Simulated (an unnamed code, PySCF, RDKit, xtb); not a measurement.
# CH11BO2Si3: ranking a sample of isomers, part 2 of 4

Which of a sample of isomers of CH11BO2Si3 is the most stable in the gas at 298.15 K, and what are its properties? The sample is small against all isomers, and the most stable one of this formula need not be in it.

xtb, the unnamed code and PySCF; isolated molecules.

**5. Third filter: density-functional geometries**

3 candidates are relaxed at r2SCAN-D4/def2-SVP (chosen among the lowest in one piece, one conformer a pattern, with other spins of them); 1 did not finish. The first, c522a:

Contents of input.yaml:

```yaml
crystal:
  periodic: [false, false, false]
  atoms:
    - {symbol: C, position_ang: [-2.084360, -1.753508, 0.541517]}
    - {symbol: B, position_ang: [-2.362085, -0.244915, 0.371346]}
    - {symbol: O, position_ang: [-0.053750, -0.855261, 2.491005]}
    - {symbol: O, position_ang: [1.726089, -0.456648, 0.547452]}
    - {symbol: Si, position_ang: [-1.218223, -1.952160, 2.241407]}
    - {symbol: Si, position_ang: [1.144283, 0.092201, 1.949261]}
    - {symbol: Si, position_ang: [1.681706, -1.417009, -0.757614]}
    - {symbol: H, position_ang: [-1.594122, 0.441090, -0.186760]}
    - {symbol: H, position_ang: [-3.332711, 0.233574, 0.821177]}
    - {symbol: H, position_ang: [-1.417522, -2.172815, -0.211526]}
    - {symbol: H, position_ang: [-2.975869, -2.376789, 0.586506]}
    - {symbol: H, position_ang: [-2.126979, -1.721232, 3.364514]}
    - {symbol: H, position_ang: [-0.589445, -3.276387, 2.299871]}
    - {symbol: H, position_ang: [2.215002, -0.038144, 2.925435]}
    - {symbol: H, position_ang: [0.596408, 1.418430, 1.711050]}
    - {symbol: H, position_ang: [1.390081, -2.788402, -0.336471]}
    - {symbol: H, position_ang: [0.653378, -0.913850, -1.667942]}
    - {symbol: H, position_ang: [3.026698, -1.284990, -1.314471]}
basis:
  gaussian:
    orbitals: def2-SVP
hamiltonian:
  xc: {name: r2SCAN}
  dispersion: d4
scf:
  lower_state_search: off
relax:
  f_tol: 0.006
```

Started as:

```sh
$ dft run input.yaml --threads 4 --pin off --max-ram 7830MiB --events-out events.jsonl --progress --plain --runs-dir runs
```

Standard output:

```text
Warning: RAYON_NUM_THREADS=4 ignored (pool sized by the plan → 4); use --threads N
The last accepted step is kept in runs//last_step.txt (removed where the run ends without a failure and the disk answers)
Functional definition: r2SCAN
  name "r2SCAN"
  parameter k0 = 0.174
  parameter k1 = 0.065
  parameter a1 = 4.9479
  exchange = r2scan_x(k0 = k0, k1 = k1, a1 = a1)
  correlation = r2scan_c
these checks for a lower state are left out or cut short: stability, starts, cluster_reference, orbital_swaps, neighbouring_geometries, increment
1824 factors; their error is unknown
mean field evaluation 1: about -29593.0507 eV, gradient 8.1e1 eV
mean field evaluation 2: about -29568.3364 eV, gradient 1.4e2 eV
mean field evaluation 4: about -29605.6658 eV, gradient 8.0e0 eV
mean field evaluation 8: about -29605.8229 eV, gradient 6.4e-2 eV
mean field evaluation 16: about -29605.7075 eV, gradient 7.1e-5 eV
mean field -29605.70749824 eV, -1087.9896830912 hartree, gradient 3.8e-6 eV, S^2 0.000000; 0 other end points of the search recorded, 0 dependent functions left out
the calculation of the forces begins
reference -29605.70751239 eV, -1087.9896836109 hartree; 40, 40 occupied and 125, 125 virtual orbitals, 1824 factors
relax step   1: F+E_penalty+E_count = -29605.84917236 eV  Δ(F+E_penalty+E_count) = +0.000e0 eV  max|allowed force component| = 1.044e0 eV/Å  Δτ_max = 0.0000 Å  (18 SCF iters, accepted)
these checks for a lower state are left out or cut short: stability, starts, cluster_reference, orbital_swaps, neighbouring_geometries, increment
1824 factors; their error is unknown
mean field -29605.99544153 eV, -1088.0002648118 hartree, gradient 2.0e-6 eV, S^2 0.000000; 0 other end points of the search recorded, 0 dependent functions left out
the calculation of the forces begins
reference -29605.99545586 eV, -1088.0002653385 hartree; 40, 40 occupied and 125, 125 virtual orbitals, 1824 factors
relax step   2: F+E_penalty+E_count = -29606.13555657 eV  Δ(F+E_penalty+E_count) = -2.864e-1 eV  max|allowed force component| = 6.073e-1 eV/Å  Δτ_max = 0.1376 Å  (19 SCF iters, accepted)
these checks for a lower state are left out or cut short: stability, starts, cluster_reference, orbital_swaps, neighbouring_geometries, increment
1824 factors; their error is unknown
mean field evaluation 32: about -29606.0136 eV, gradient 1.8e-1 eV
mean field -29606.01366237 eV, -1088.0009344152 hartree, gradient 2.0e-6 eV, S^2 0.000000; 0 other end points of the search recorded, 0 dependent functions left out
the calculation of the forces begins
reference -29606.01367672 eV, -1088.0009349428 hartree; 40, 40 occupied and 125, 125 virtual orbitals, 1824 factors
relax step   3: F+E_penalty+E_count = -29606.15349981 eV  Δ(F+E_penalty+E_count) = -1.794e-2 eV  max|allowed force component| = 5.806e-1 eV/Å  Δτ_max = 0.0845 Å  (19 SCF iters, accepted)
[... from here on, the SCF cycles and remarks between the steps are left out ...]
relax step   4: F+E_penalty+E_count = -29606.15934503 eV  Δ(F+E_penalty+E_count) = -5.845e-3 eV  max|allowed force component| = 4.691e-1 eV/Å  Δτ_max = 0.0875 Å  (19 SCF iters, accepted)
relax step   5: F+E_penalty+E_count = -29606.16627219 eV  Δ(F+E_penalty+E_count) = -6.927e-3 eV  max|allowed force component| = 3.005e-1 eV/Å  Δτ_max = 0.0884 Å  (19 SCF iters, accepted)
relax step   6: F+E_penalty+E_count = -29606.15877417 eV  Δ(F+E_penalty+E_count) = +7.498e-3 eV  max|allowed force component| = 3.511e-1 eV/Å  Δτ_max = 0.1301 Å  (19 SCF iters, rejected (line search))
relax step   7: F+E_penalty+E_count = -29606.17643631 eV  Δ(F+E_penalty+E_count) = -1.016e-2 eV  max|allowed force component| = 7.078e-2 eV/Å  Δτ_max = 0.0651 Å  (19 SCF iters, accepted)
relax step   8: F+E_penalty+E_count = -29606.17738653 eV  Δ(F+E_penalty+E_count) = -9.502e-4 eV  max|allowed force component| = 3.083e-2 eV/Å  Δτ_max = 0.0689 Å  (19 SCF iters, accepted)
relax step   9: F+E_penalty+E_count = -29606.17784802 eV  Δ(F+E_penalty+E_count) = -4.615e-4 eV  max|allowed force component| = 2.352e-2 eV/Å  Δτ_max = 0.0130 Å  (20 SCF iters, accepted)
relax step  10: F+E_penalty+E_count = -29606.17808139 eV  Δ(F+E_penalty+E_count) = -2.334e-4 eV  max|allowed force component| = 3.792e-2 eV/Å  Δτ_max = 0.0207 Å  (20 SCF iters, accepted)
relax step  11: F+E_penalty+E_count = -29606.17829869 eV  Δ(F+E_penalty+E_count) = -2.173e-4 eV  max|allowed force component| = 4.145e-2 eV/Å  Δτ_max = 0.0225 Å  (20 SCF iters, accepted)
relax step  12: F+E_penalty+E_count = -29606.17862353 eV  Δ(F+E_penalty+E_count) = -3.248e-4 eV  max|allowed force component| = 2.132e-2 eV/Å  Δτ_max = 0.0127 Å  (20 SCF iters, accepted)
relax step  13: F+E_penalty+E_count = -29606.17888606 eV  Δ(F+E_penalty+E_count) = -2.625e-4 eV  max|allowed force component| = 1.582e-2 eV/Å  Δτ_max = 0.0237 Å  (21 SCF iters, accepted)
relax step  14: F+E_penalty+E_count = -29606.17900130 eV  Δ(F+E_penalty+E_count) = -1.152e-4 eV  max|allowed force component| = 1.815e-2 eV/Å  Δτ_max = 0.0209 Å  (21 SCF iters, accepted)
relax step  15: F+E_penalty+E_count = -29606.17907867 eV  Δ(F+E_penalty+E_count) = -7.737e-5 eV  max|allowed force component| = 1.777e-2 eV/Å  Δτ_max = 0.0179 Å  (21 SCF iters, accepted)
relax step  16: F+E_penalty+E_count = -29606.17916343 eV  Δ(F+E_penalty+E_count) = -8.476e-5 eV  max|allowed force component| = 1.675e-2 eV/Å  Δτ_max = 0.0178 Å  (20 SCF iters, accepted)
relax step  17: F+E_penalty+E_count = -29606.17926366 eV  Δ(F+E_penalty+E_count) = -1.002e-4 eV  max|allowed force component| = 1.657e-2 eV/Å  Δτ_max = 0.0109 Å  (20 SCF iters, accepted)
relax step  18: F+E_penalty+E_count = -29606.17948163 eV  Δ(F+E_penalty+E_count) = -2.180e-4 eV  max|allowed force component| = 3.265e-2 eV/Å  Δτ_max = 0.0314 Å  (21 SCF iters, accepted)
relax step  19: F+E_penalty+E_count = -29606.17955250 eV  Δ(F+E_penalty+E_count) = -7.087e-5 eV  max|allowed force component| = 5.444e-2 eV/Å  Δτ_max = 0.0399 Å  (19 SCF iters, accepted)
relax step  20: F+E_penalty+E_count = -29606.17996183 eV  Δ(F+E_penalty+E_count) = -4.093e-4 eV  max|allowed force component| = 6.568e-2 eV/Å  Δτ_max = 0.0624 Å  (19 SCF iters, accepted)
relax step  21: F+E_penalty+E_count = -29606.18020691 eV  Δ(F+E_penalty+E_count) = -2.451e-4 eV  max|allowed force component| = 3.781e-2 eV/Å  Δτ_max = 0.0162 Å  (21 SCF iters, accepted)
relax step  22: F+E_penalty+E_count = -29606.18054465 eV  Δ(F+E_penalty+E_count) = -3.377e-4 eV  max|allowed force component| = 4.559e-2 eV/Å  Δτ_max = 0.0304 Å  (21 SCF iters, accepted)
relax step  23: F+E_penalty+E_count = -29606.16289442 eV  Δ(F+E_penalty+E_count) = +1.765e-2 eV  max|allowed force component| = 3.629e-1 eV/Å  Δτ_max = 0.1991 Å  (18 SCF iters, rejected (line search))
relax step  24: F+E_penalty+E_count = -29606.18104677 eV  Δ(F+E_penalty+E_count) = -5.021e-4 eV  max|allowed force component| = 5.922e-2 eV/Å  Δτ_max = 0.0368 Å  (21 SCF iters, accepted)
relax step  25: F+E_penalty+E_count = -29606.18108715 eV  Δ(F+E_penalty+E_count) = -4.038e-5 eV  max|allowed force component| = 1.296e-1 eV/Å  Δτ_max = 0.0412 Å  (20 SCF iters, accepted)
relax step  26: F+E_penalty+E_count = -29606.17911986 eV  Δ(F+E_penalty+E_count) = +1.967e-3 eV  max|allowed force component| = 1.741e-1 eV/Å  Δτ_max = 0.1463 Å  (19 SCF iters, rejected (line search))
relax step  27: F+E_penalty+E_count = -29606.17469371 eV  Δ(F+E_penalty+E_count) = +6.393e-3 eV  max|allowed force component| = 2.774e-1 eV/Å  Δτ_max = 0.0732 Å  (19 SCF iters, rejected (line search))
relax step  28: F+E_penalty+E_count = -29606.18281591 eV  Δ(F+E_penalty+E_count) = -1.729e-3 eV  max|allowed force component| = 2.740e-2 eV/Å  Δτ_max = 0.0366 Å  (21 SCF iters, accepted)
relax step  29: F+E_penalty+E_count = -29606.18398390 eV  Δ(F+E_penalty+E_count) = -1.168e-3 eV  max|allowed force component| = 6.015e-2 eV/Å  Δτ_max = 0.0728 Å  (19 SCF iters, accepted)
relax step  30: F+E_penalty+E_count = -29606.18467449 eV  Δ(F+E_penalty+E_count) = -6.906e-4 eV  max|allowed force component| = 4.896e-2 eV/Å  Δτ_max = 0.0202 Å  (21 SCF iters, accepted)
relax step  31: F+E_penalty+E_count = -29606.18595739 eV  Δ(F+E_penalty+E_count) = -1.283e-3 eV  max|allowed force component| = 4.820e-2 eV/Å  Δτ_max = 0.0667 Å  (19 SCF iters, accepted)
relax step  32: F+E_penalty+E_count = -29606.18654101 eV  Δ(F+E_penalty+E_count) = -5.836e-4 eV  max|allowed force component| = 4.669e-2 eV/Å  Δτ_max = 0.0455 Å  (20 SCF iters, accepted)
relax step  33: F+E_penalty+E_count = -29606.18723337 eV  Δ(F+E_penalty+E_count) = -6.924e-4 eV  max|allowed force component| = 7.551e-2 eV/Å  Δτ_max = 0.0354 Å  (20 SCF iters, accepted)
relax step  34: F+E_penalty+E_count = -29606.18777344 eV  Δ(F+E_penalty+E_count) = -5.401e-4 eV  max|allowed force component| = 5.581e-2 eV/Å  Δτ_max = 0.0443 Å  (20 SCF iters, accepted)
relax step  35: F+E_penalty+E_count = -29606.18837706 eV  Δ(F+E_penalty+E_count) = -6.036e-4 eV  max|allowed force component| = 4.623e-2 eV/Å  Δτ_max = 0.0258 Å  (21 SCF iters, accepted)
relax step  36: F+E_penalty+E_count = -29606.18912158 eV  Δ(F+E_penalty+E_count) = -7.445e-4 eV  max|allowed force component| = 5.418e-2 eV/Å  Δτ_max = 0.0567 Å  (20 SCF iters, accepted)
relax step  37: F+E_penalty+E_count = -29606.18964282 eV  Δ(F+E_penalty+E_count) = -5.212e-4 eV  max|allowed force component| = 6.365e-2 eV/Å  Δτ_max = 0.0511 Å  (20 SCF iters, accepted)
relax step  38: F+E_penalty+E_count = -29606.19023634 eV  Δ(F+E_penalty+E_count) = -5.935e-4 eV  max|allowed force component| = 8.043e-2 eV/Å  Δτ_max = 0.0516 Å  (20 SCF iters, accepted)
relax step  39: F+E_penalty+E_count = -29606.19042773 eV  Δ(F+E_penalty+E_count) = -1.914e-4 eV  max|allowed force component| = 9.612e-2 eV/Å  Δτ_max = 0.0795 Å  (19 SCF iters, accepted)
relax step  40: F+E_penalty+E_count = -29606.19101537 eV  Δ(F+E_penalty+E_count) = -5.876e-4 eV  max|allowed force component| = 8.907e-2 eV/Å  Δτ_max = 0.0463 Å  (19 SCF iters, accepted)
relax step  41: F+E_penalty+E_count = -29606.19171261 eV  Δ(F+E_penalty+E_count) = -6.972e-4 eV  max|allowed force component| = 6.707e-2 eV/Å  Δτ_max = 0.0119 Å  (14 SCF iters, accepted)
relax step  42: F+E_penalty+E_count = -29606.19260513 eV  Δ(F+E_penalty+E_count) = -8.925e-4 eV  max|allowed force component| = 2.284e-2 eV/Å  Δτ_max = 0.0493 Å  (20 SCF iters, accepted)
relax step  43: F+E_penalty+E_count = -29606.19310839 eV  Δ(F+E_penalty+E_count) = -5.033e-4 eV  max|allowed force component| = 3.494e-2 eV/Å  Δτ_max = 0.0762 Å  (19 SCF iters, accepted)
relax step  44: F+E_penalty+E_count = -29606.19340853 eV  Δ(F+E_penalty+E_count) = -3.001e-4 eV  max|allowed force component| = 3.384e-2 eV/Å  Δτ_max = 0.0437 Å  (20 SCF iters, accepted)
relax step  45: F+E_penalty+E_count = -29606.19375656 eV  Δ(F+E_penalty+E_count) = -3.480e-4 eV  max|allowed force component| = 2.572e-2 eV/Å  Δτ_max = 0.0436 Å  (20 SCF iters, accepted)
relax step  46: F+E_penalty+E_count = -29606.19395960 eV  Δ(F+E_penalty+E_count) = -2.030e-4 eV  max|allowed force component| = 2.388e-2 eV/Å  Δτ_max = 0.0369 Å  (20 SCF iters, accepted)
relax step  47: F+E_penalty+E_count = -29606.19402965 eV  Δ(F+E_penalty+E_count) = -7.004e-5 eV  max|allowed force component| = 1.893e-2 eV/Å  Δτ_max = 0.0267 Å  (20 SCF iters, accepted)
relax step  48: F+E_penalty+E_count = -29606.19411005 eV  Δ(F+E_penalty+E_count) = -8.040e-5 eV  max|allowed force component| = 1.221e-2 eV/Å  Δτ_max = 0.0037 Å  (14 SCF iters, accepted)
relax step  49: F+E_penalty+E_count = -29606.19417159 eV  Δ(F+E_penalty+E_count) = -6.155e-5 eV  max|allowed force component| = 1.118e-2 eV/Å  Δτ_max = 0.0089 Å  (14 SCF iters, accepted)
relax step  50: F+E_penalty+E_count = -29606.19423055 eV  Δ(F+E_penalty+E_count) = -5.896e-5 eV  max|allowed force component| = 1.104e-2 eV/Å  Δτ_max = 0.0081 Å  (14 SCF iters, accepted)
relax step  51: F+E_penalty+E_count = -29606.19433166 eV  Δ(F+E_penalty+E_count) = -1.011e-4 eV  max|allowed force component| = 1.611e-2 eV/Å  Δτ_max = 0.0221 Å  (20 SCF iters, accepted)
relax step  52: F+E_penalty+E_count = -29606.19436891 eV  Δ(F+E_penalty+E_count) = -3.726e-5 eV  max|allowed force component| = 1.306e-2 eV/Å  Δτ_max = 0.0060 Å  (14 SCF iters, accepted)
relax step  53: F+E_penalty+E_count = -29606.19441203 eV  Δ(F+E_penalty+E_count) = -4.312e-5 eV  max|allowed force component| = 8.421e-3 eV/Å  Δτ_max = 0.0047 Å  (14 SCF iters, accepted)
relax step  54: F+E_penalty+E_count = -29606.19448113 eV  Δ(F+E_penalty+E_count) = -6.910e-5 eV  max|allowed force component| = 1.214e-2 eV/Å  Δτ_max = 0.0153 Å  (20 SCF iters, accepted)
relax step  55: F+E_penalty+E_count = -29606.19450167 eV  Δ(F+E_penalty+E_count) = -2.053e-5 eV  max|allowed force component| = 1.808e-2 eV/Å  Δτ_max = 0.0100 Å  (21 SCF iters, accepted)
relax step  56: F+E_penalty+E_count = -29606.19453660 eV  Δ(F+E_penalty+E_count) = -3.493e-5 eV  max|allowed force component| = 1.272e-2 eV/Å  Δτ_max = 0.0041 Å  (14 SCF iters, accepted)
relax step  57: F+E_penalty+E_count = -29606.19457441 eV  Δ(F+E_penalty+E_count) = -3.781e-5 eV  max|allowed force component| = 9.881e-3 eV/Å  Δτ_max = 0.0090 Å  (21 SCF iters, accepted)
relax step  58: F+E_penalty+E_count = -29606.19469183 eV  Δ(F+E_penalty+E_count) = -1.174e-4 eV  max|allowed force component| = 1.423e-2 eV/Å  Δτ_max = 0.0275 Å  (20 SCF iters, accepted)
relax step  59: F+E_penalty+E_count = -29606.18882734 eV  Δ(F+E_penalty+E_count) = +5.864e-3 eV  max|allowed force component| = 1.824e-1 eV/Å  Δτ_max = 0.1952 Å  (19 SCF iters, rejected (line search))
relax step  60: F+E_penalty+E_count = -29606.19372068 eV  Δ(F+E_penalty+E_count) = +9.712e-4 eV  max|allowed force component| = 7.202e-2 eV/Å  Δτ_max = 0.0196 Å  (20 SCF iters, rejected (line search))
relax step  61: F+E_penalty+E_count = -29606.19475872 eV  Δ(F+E_penalty+E_count) = -6.689e-5 eV  max|allowed force component| = 5.570e-3 eV/Å  Δτ_max = 0.0095 Å  (21 SCF iters, accepted)
relax step  62: F+E_penalty+E_count = -29606.19434742 eV  Δ(F+E_penalty+E_count) = +4.113e-4 eV  max|allowed force component| = 4.660e-2 eV/Å  Δτ_max = 0.0989 Å  (19 SCF iters, rejected (line search))
relax step  63: F+E_penalty+E_count = -29606.19482469 eV  Δ(F+E_penalty+E_count) = -6.597e-5 eV  max|allowed force component| = 1.161e-2 eV/Å  Δτ_max = 0.0200 Å  (20 SCF iters, accepted)
relax step  64: F+E_penalty+E_count = -29606.19485706 eV  Δ(F+E_penalty+E_count) = -3.237e-5 eV  max|allowed force component| = 1.304e-2 eV/Å  Δτ_max = 0.0089 Å  (21 SCF iters, accepted)
relax step  65: F+E_penalty+E_count = -29606.19487732 eV  Δ(F+E_penalty+E_count) = -2.026e-5 eV  max|allowed force component| = 2.210e-2 eV/Å  Δτ_max = 0.0293 Å  (20 SCF iters, accepted)
relax step  66: F+E_penalty+E_count = -29606.19487866 eV  Δ(F+E_penalty+E_count) = -1.335e-6 eV  max|allowed force component| = 2.978e-2 eV/Å  Δτ_max = 0.0180 Å  (20 SCF iters, accepted)
relax step  67: F+E_penalty+E_count = -29606.19494865 eV  Δ(F+E_penalty+E_count) = -6.999e-5 eV  max|allowed force component| = 8.448e-3 eV/Å  Δτ_max = 0.0058 Å  (14 SCF iters, accepted)
these checks for a lower state are left out or cut short: stability, starts, cluster_reference, orbital_swaps, neighbouring_geometries, increment
1824 factors; their error is unknown
mean field evaluation 480: about -29606.0568 eV, gradient 2.2e-4 eV
mean field -29606.05682365 eV, -1088.0025205632 hartree, gradient 2.0e-6 eV, S^2 0.000000; 0 other end points of the search recorded, 0 dependent functions left out
the calculation of the forces begins
reference -29606.05683820 eV, -1088.0025210977 hartree; 40, 40 occupied and 125, 125 virtual orbitals, 1824 factors
relax step  68: F+E_penalty+E_count = -29606.19495575 eV  Δ(F+E_penalty+E_count) = -7.100e-6 eV  max|allowed force component| = 5.816e-3 eV/Å  Δτ_max = 0.0018 Å  (13 SCF iters, accepted)
Total energy: -29606.19497029 eV, -1088.0075973585 hartree
Atom 0 at    -2.106510    -1.984817     0.738847 Å, force     0.000468    -0.001151    -0.001356 eV/Å
Atom 1 at    -2.170356    -0.538038     0.223800 Å, force     0.000437     0.001614     0.002975 eV/Å
Atom 2 at     0.192329    -1.318313     2.424452 Å, force     0.001062    -0.000411     0.000130 eV/Å
Atom 3 at     1.779237    -0.297473     0.478151 Å, force    -0.005816    -0.005511    -0.001036 eV/Å
Atom 4 at    -1.347316    -1.937511     2.473305 Å, force     0.000275     0.000911    -0.000660 eV/Å
Atom 5 at     1.159213    -0.049408     1.983744 Å, force     0.002558     0.001710    -0.003378 eV/Å
Atom 6 at     1.720053    -1.016122    -1.014740 Å, force     0.004771     0.004894     0.004530 eV/Å
Atom 7 at    -1.206346    -0.028838    -0.307031 Å, force    -0.000664    -0.001232    -0.001835 eV/Å
Atom 8 at    -3.146608     0.151868     0.408631 Å, force     0.000341     0.000318    -0.000251 eV/Å
Atom 9 at    -1.426797    -2.647604     0.175381 Å, force    -0.000279    -0.000108     0.000352 eV/Å
Atom 10 at    -3.086842    -2.470709     0.889809 Å, force    -0.000551    -0.000167     0.000061 eV/Å
Atom 11 at    -2.195085    -1.116281     3.387476 Å, force    -0.000204    -0.000160    -0.000026 eV/Å
Atom 12 at    -1.267246    -3.331019     2.992118 Å, force    -0.000167     0.000021     0.000278 eV/Å
Atom 13 at     2.288265     0.023002     2.943190 Å, force    -0.000663     0.000151    -0.000756 eV/Å
Atom 14 at     0.356276     1.206352     1.984639 Å, force     0.000474    -0.000837     0.000000 eV/Å
Atom 15 at     0.847844    -2.228966    -0.976948 Å, force    -0.000773     0.001338    -0.000619 eV/Å
Atom 16 at     1.188641    -0.058594    -2.026126 Å, force    -0.001004    -0.001430     0.001113 eV/Å
Atom 17 at     3.099827    -1.424346    -1.402939 Å, force    -0.000266     0.000050     0.000479 eV/Å
Dipole moment:    -0.150928    -0.193193    -0.036622 e Å
Checks for a lower state left out: stability, starts, cluster_reference, orbital_swaps, neighbouring_geometries, increment
```

Wall time 2.8 min (4 threads of Arm Neoverse V2, shared host); peak memory 0.26 GiB.


After the run. Some bond lengths: C1–B2 1.537 Å, C1–Si5 1.894 Å, O3–Si5 1.660 Å, O3–Si6 1.655 Å, O4–Si6 1.647 Å, O4–Si7 1.658 Å, B2–H8 1.213 Å, B2–H9 1.210 Å, C1–H10 1.104 Å, C1–H11 1.105 Å, Si5–H12 1.493 Å, Si5–H13 1.489 Å, Si6–H14 1.483 Å, Si6–H15 1.491 Å, Si7–H16 1.494 Å, Si7–H17 1.491 Å. Some angles: B2–C1–Si5 107.5°, C1–Si5–O3 110.7°, Si5–O3–Si6 146.7°, O3–Si6–O4 110.4°, Si6–O4–Si7 151.0°, C1–B2–H8 120.6°, C1–B2–H9 121.3°, B2–C1–H10 114.8°, B2–C1–H11 115.0°, Si5–C1–H10 103.6°.

[end of part 2 of 4]
